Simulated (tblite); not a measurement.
# triplet CH2BNSe at 3 levels

Aim: a comparison of 3 runs (GFN2-xTB, GFN1-xTB, IPEA1-xTB) of triplet CH2BNSe. The job is set up through a Python script.

The results are computed with tblite 0.8.0.

29 further runs of the same task are left out: 29 set aside as unsound or not needed.

**1. The molecule**

CH2BNSe: 6 atoms, total charge 0, spin state triplet. SMILES of the parent species: `B1N=C[Se]1`. Geometry: a GFN2-xTB relaxation, a rough one for these elements and not checked as a minimum. That shape belongs to the parent species and isn't relaxed for this state.

Bond lengths: B1–N2 1.435 Å, N2–C3 1.279 Å, B1–Se4 1.992 Å, C3–Se4 1.930 Å, B1–H5 1.159 Å, C3–H6 1.083 Å. Angles: B1–N2–C3 83.4°, N2–B1–Se4 101.2°, N2–C3–Se4 111.1°, B1–Se4–C3 54.9°, N2–B1–H5 127.7°, Se4–B1–H5 127.0°, N2–C3–H6 126.1°, Se4–C3–H6 122.4°.

**2. Energy and gradient at GFN2-xTB (run 1)**

xtb_job.py

```python
import json
import numpy as np
from tblite.interface import Calculator

symbols = ["B", "N", "C", "Se", "H", "H"]
numbers = np.array([5, 7, 6, 34, 1, 1])
positions = np.array([
    [-0.476210, 0.717520, -0.391650],
    [0.645950, 0.761360, 0.502360],
    [0.490520, -0.507870, 0.523250],
    [-1.342660, -0.989210, 0.159350],
    [-0.595470, 1.263920, -1.406480],
    [1.277870, -1.245730, 0.613180],
]) / 0.529177210903  # angstrom to bohr

calc = Calculator("GFN2-xTB", numbers, positions, charge=0, uhf=2)
calc.set("accuracy", 0.1)
calc.add("spin-polarization", 1.0)
sp = calc.singlepoint()

print(f"E(total): {sp.get('energy'):.8f} Eh")
eps = np.atleast_2d(sp.get("orbital-energies")) * 27.211386
occ = np.atleast_2d(sp.get("orbital-occupations"))
filled = occ.sum(axis=0) if eps.shape[0] == 1 else occ[0]
homo = np.nonzero(filled > 0.5)[0].max()
print("  MO   occupation   energy/eV")
for i in range(max(0, homo - 4), min(eps.shape[1], homo + 5)):
    print(f"{i + 1:4d} {filled[i]:10.4f} {eps[0, i]:12.4f}")
mu = sp.get("dipole") * 2.541746
print(f"dipole: {np.linalg.norm(mu):.4f} D, components " + " ".join(f"{c:.4f}" for c in mu))
q = sp.get("charges")
g = sp.get("gradient")
print("atom     charge      dE/dx        dE/dy        dE/dz   (Eh/bohr)")
for i, s in enumerate(symbols):
    print(f"{s:<2}{i + 1:<3} {q[i]:9.4f} {g[i, 0]:12.7f} {g[i, 1]:12.7f} {g[i, 2]:12.7f}")
print(f"gradient norm {np.linalg.norm(g):.6f} Eh/bohr")
out = {k: np.asarray(sp.get(k)).tolist() for k in ("energy", "gradient", "charges", "dipole", "orbital-energies", "orbital-occupations")}
out.update(symbols=symbols, positions=(positions * 0.529177210903).tolist())
json.dump(out, open("results.json", "w"))
```

On the command line:

```sh
$ python xtb_job.py
```

Log:

```text
------------------------------------------------------------
  cycle        total energy    energy error   density error
------------------------------------------------------------
      1     -10.10529669749  -1.0202883E+01   3.3611185E-01
      2     -9.981658776336   1.2363792E-01   3.1319234E-01
      3     -10.25783657460  -2.7617780E-01   1.7808343E-01
      4     -10.30289389017  -4.5057316E-02   1.1137482E-01
      5     -10.34367615592  -4.0782266E-02   7.1033107E-02
      6     -10.34552160751  -1.8454516E-03   3.8381664E-02
      7     -10.34064470201   4.8769055E-03   3.5887009E-02
      8     -10.34536097133  -4.7162693E-03   1.7135028E-02
      9     -10.34603720699  -6.7623565E-04   8.0736251E-03
     10     -10.34621467699  -1.7747001E-04   2.1292134E-03
     11     -10.34622774662  -1.3069626E-05   2.0021347E-03
     12     -10.34623234805  -4.6014379E-06   1.0365122E-03
     13     -10.34623322469  -8.7663260E-07   4.2892417E-04
     14     -10.34623338169  -1.5700433E-07   1.1873744E-04
     15     -10.34623339517  -1.3475704E-08   2.2361109E-05
     16     -10.34623339629  -1.1210037E-09   9.0311802E-06
     17     -10.34623339643  -1.4568080E-10   3.2298632E-06
     18     -10.34623339644  -6.3877792E-12   1.5512028E-06
------------------------------------------------------------

 total:                                   0.010 sec
E(total): -10.34623340 Eh
  MO   occupation   energy/eV
   7     1.0000     -13.2862
   8     1.0000     -11.7586
   9     1.0000     -11.4823
  10     1.0000     -10.9932
  11     1.0000      -7.6740
  12     0.0000      -7.0575
  13     0.0000      -5.5416
  14     0.0000      -2.9390
  15     0.0000      -0.1742
dipole: 1.2722 D, components 0.0873 -0.6793 -1.0721
atom     charge      dE/dx        dE/dy        dE/dz   (Eh/bohr)
B 1      0.3136   -0.0184903   -0.0343345   -0.0038801
N 2     -0.2595    0.0301729   -0.0562213    0.0392206
C 3      0.0155   -0.0307499    0.0862678   -0.0492698
Se4     -0.0508    0.0133855    0.0064522    0.0070651
H 5     -0.0662    0.0034835   -0.0015073   -0.0013830
H 6      0.0473    0.0021982   -0.0006568    0.0082472
gradient norm 0.135354 Eh/bohr
```

Run time: 0.25 s. Hardware: 1 thread of Intel Xeon at 2.70GHz, shared host.

**3. Energy and gradient at GFN1-xTB (run 2)**

start.xyz

```xyz
6
start geometry
B     -0.476210     0.717520    -0.391650
N      0.645950     0.761360     0.502360
C      0.490520    -0.507870     0.523250
Se    -1.342660    -0.989210     0.159350
H     -0.595470     1.263920    -1.406480
H      1.277870    -1.245730     0.613180
```

xtb_job.py

```python
import json
import numpy as np
from tblite.interface import Calculator
from tblite.interface import symbols_to_numbers

symbols = list(map(str, np.loadtxt("start.xyz", skiprows=2, usecols=0, dtype=str, ndmin=1)))
numbers = np.array(symbols_to_numbers(symbols))
positions = np.loadtxt("start.xyz", skiprows=2, usecols=(1, 2, 3), ndmin=2) / 0.52917721

xtb = Calculator("GFN1-xTB", numbers, positions, charge=0, uhf=2)
xtb.set("verbosity", 0)
xtb.set("accuracy", 0.1)
result = xtb.singlepoint()

print(f"E(total): {result.get('energy') * 627.5095:.8f} kcal/mol")
eps = np.atleast_2d(result.get("orbital-energies")) * 27.211386
occ = np.atleast_2d(result.get("orbital-occupations"))
filled = occ.sum(axis=0) if eps.shape[0] == 1 else occ[0]
homo = np.nonzero(filled > 0.5)[0].max()
print(f"HOMO {eps[0, homo]:.4f} eV")
if homo + 1 < eps.shape[1]:
    print(f"LUMO {eps[0, homo + 1]:.4f} eV, gap {eps[0, homo + 1] - eps[0, homo]:.4f} eV")
mu = result.get("dipole") * 2.541746
print(f"|mu|: {np.linalg.norm(mu):.4f} D, components " + " ".join(f"{c:.4f}" for c in mu))
q = result.get("charges")
g = result.get("gradient")
print("atom     charge      dE/dx        dE/dy        dE/dz   (Eh/bohr)")
for i, s in enumerate(symbols):
    print(f"{s:<2}{i + 1:<3} {q[i]:9.4f} {g[i, 0]:12.7f} {g[i, 1]:12.7f} {g[i, 2]:12.7f}")
print(f"gradient norm {np.linalg.norm(g):.6f} Eh/bohr")
out = {k: np.asarray(result.get(k)).tolist() for k in ("energy", "gradient", "charges", "dipole", "orbital-energies", "orbital-occupations")}
out.update(symbols=symbols, positions=(positions * 0.529177210903).tolist())
json.dump(out, open("results.json", "w"))
```

On the command line:

```sh
$ python xtb_job.py
```

Log:

```text
E(total): -6871.83970180 kcal/mol
HOMO -7.1579 eV
LUMO -6.6993 eV, gap 0.4586 eV
|mu|: 2.4429 D, components -1.2386 -1.8088 -1.0780
atom     charge      dE/dx        dE/dy        dE/dz   (Eh/bohr)
B 1      0.2854    0.0006594   -0.0262228    0.0052879
N 2     -0.3403    0.0202235   -0.0792582    0.0252014
C 3      0.0485   -0.0224143    0.1208889   -0.0431311
Se4      0.0485   -0.0028372   -0.0072154    0.0023399
H 5     -0.0687    0.0030770   -0.0066901    0.0045062
H 6      0.0265    0.0012915   -0.0015024    0.0057956
gradient norm 0.158734 Eh/bohr
```

Run time: 0.18 s. Hardware: 1 thread of Intel Xeon at 2.70GHz, shared host.

**4. Energy and forces at IPEA1-xTB (run 3)**

xtb_job.py

```python
import json
import numpy as np
from tblite.interface import Calculator

symbols = ["B", "N", "C", "Se", "H", "H"]
numbers = np.array([5, 7, 6, 34, 1, 1])
positions = np.array([  # bohr
    [-0.899906, 1.355916, -0.740111],
    [1.220669, 1.438762, 0.949323],
    [0.926948, -0.959735, 0.988799],
    [-2.537260, -1.869336, 0.301128],
    [-1.125275, 2.388463, -2.657862],
    [2.414824, -2.354089, 1.158742],
])

xtb = Calculator("IPEA1-xTB", numbers, positions, charge=0, uhf=2)
xtb.set("verbosity", 0)
xtb.set("accuracy", 0.1)
xtb.add("spin-polarization", 1.0)
res = xtb.singlepoint()

print(f"E(total): {res.get('energy'):.8f} Eh")
eps = np.atleast_2d(res.get("orbital-energies")) * 27.211386
occ = np.atleast_2d(res.get("orbital-occupations"))
filled = occ.sum(axis=0) if eps.shape[0] == 1 else occ[0]
homo = np.nonzero(filled > 0.5)[0].max()
print(f"HOMO {eps[0, homo]:.4f} eV")
if homo + 1 < eps.shape[1]:
    print(f"LUMO {eps[0, homo + 1]:.4f} eV, gap {eps[0, homo + 1] - eps[0, homo]:.4f} eV")
mu = res.get("dipole") * 2.541746
print(f"|mu|: {np.linalg.norm(mu):.4f} D, components " + " ".join(f"{c:.4f}" for c in mu))
q = res.get("charges")
g = res.get("gradient")
print("atom     charge      dE/dx        dE/dy        dE/dz   (Eh/bohr)")
for i, s in enumerate(symbols):
    print(f"{s:<2}{i + 1:<3} {q[i]:9.4f} {g[i, 0]:12.7f} {g[i, 1]:12.7f} {g[i, 2]:12.7f}")
print(f"gradient norm {np.linalg.norm(g):.6f} Eh/bohr")
out = {k: np.asarray(res.get(k)).tolist() for k in ("energy", "gradient", "charges", "dipole", "orbital-energies", "orbital-occupations")}
out.update(symbols=symbols, positions=(positions * 0.529177210903).tolist())
json.dump(out, open("results.json", "w"))
```

On the command line:

```sh
$ python xtb_job.py
```

Log:

```text
E(total): -12.24734609 Eh
HOMO -7.6129 eV
LUMO -7.2591 eV, gap 0.3538 eV
|mu|: 2.2462 D, components 0.0981 -2.1621 -0.6010
atom     charge      dE/dx        dE/dy        dE/dz   (Eh/bohr)
B 1      0.0009   -0.0082480   -0.0345261   -0.0035260
N 2     -0.2230    0.0325606   -0.0546175    0.0342413
C 3      0.0582   -0.0463532    0.0961792   -0.0566150
Se4      0.0938    0.0183036    0.0046074    0.0046001
H 5     -0.0060    0.0007437   -0.0076035    0.0096239
H 6      0.0762    0.0029933   -0.0040396    0.0116757
gradient norm 0.147589 Eh/bohr
```

Run time: 0.23 s. Hardware: 1 thread of Intel Xeon at 2.70GHz, shared host.

**5. All runs side by side**

| run | level | spin polarization | energy (Eh) | dipole moment (D) | HOMO energy (eV) | LUMO energy (eV) | wall time |
| --- | --- | --- | --- | --- | --- | --- | --- |
| 1 | GFN2-xTB | 1 | -10.346233 | 1.27 | -7.67 | -7.06 | 0.25 s |
| 2 | GFN1-xTB | – | -10.950973 | 2.44 | -7.16 | -6.70 | 0.18 s |
| 3 | IPEA1-xTB | 1 | -12.247346 | 2.25 | -7.61 | -7.26 | 0.23 s |

**6. Summary of results**

```
                                    quantity         value
                         run 3: total energy  -12.24735 Eh
                        run 3: dipole moment        2.25 D
run 3: HOMO energy (as the program lists it)      -7.61 eV
run 3: LUMO energy (as the program lists it)      -7.26 eV
             run 3: largest force on an atom    6.214 eV/Å
```

**Reading.** The dipole moment (its size) runs from 1.27 D (GFN2-xTB) to 2.44 D (GFN1-xTB). Force-field and semi-empirical energies have zeros of their own, so their totals don't compare. All runs together took 0.66 s, the longest 0.25 s.
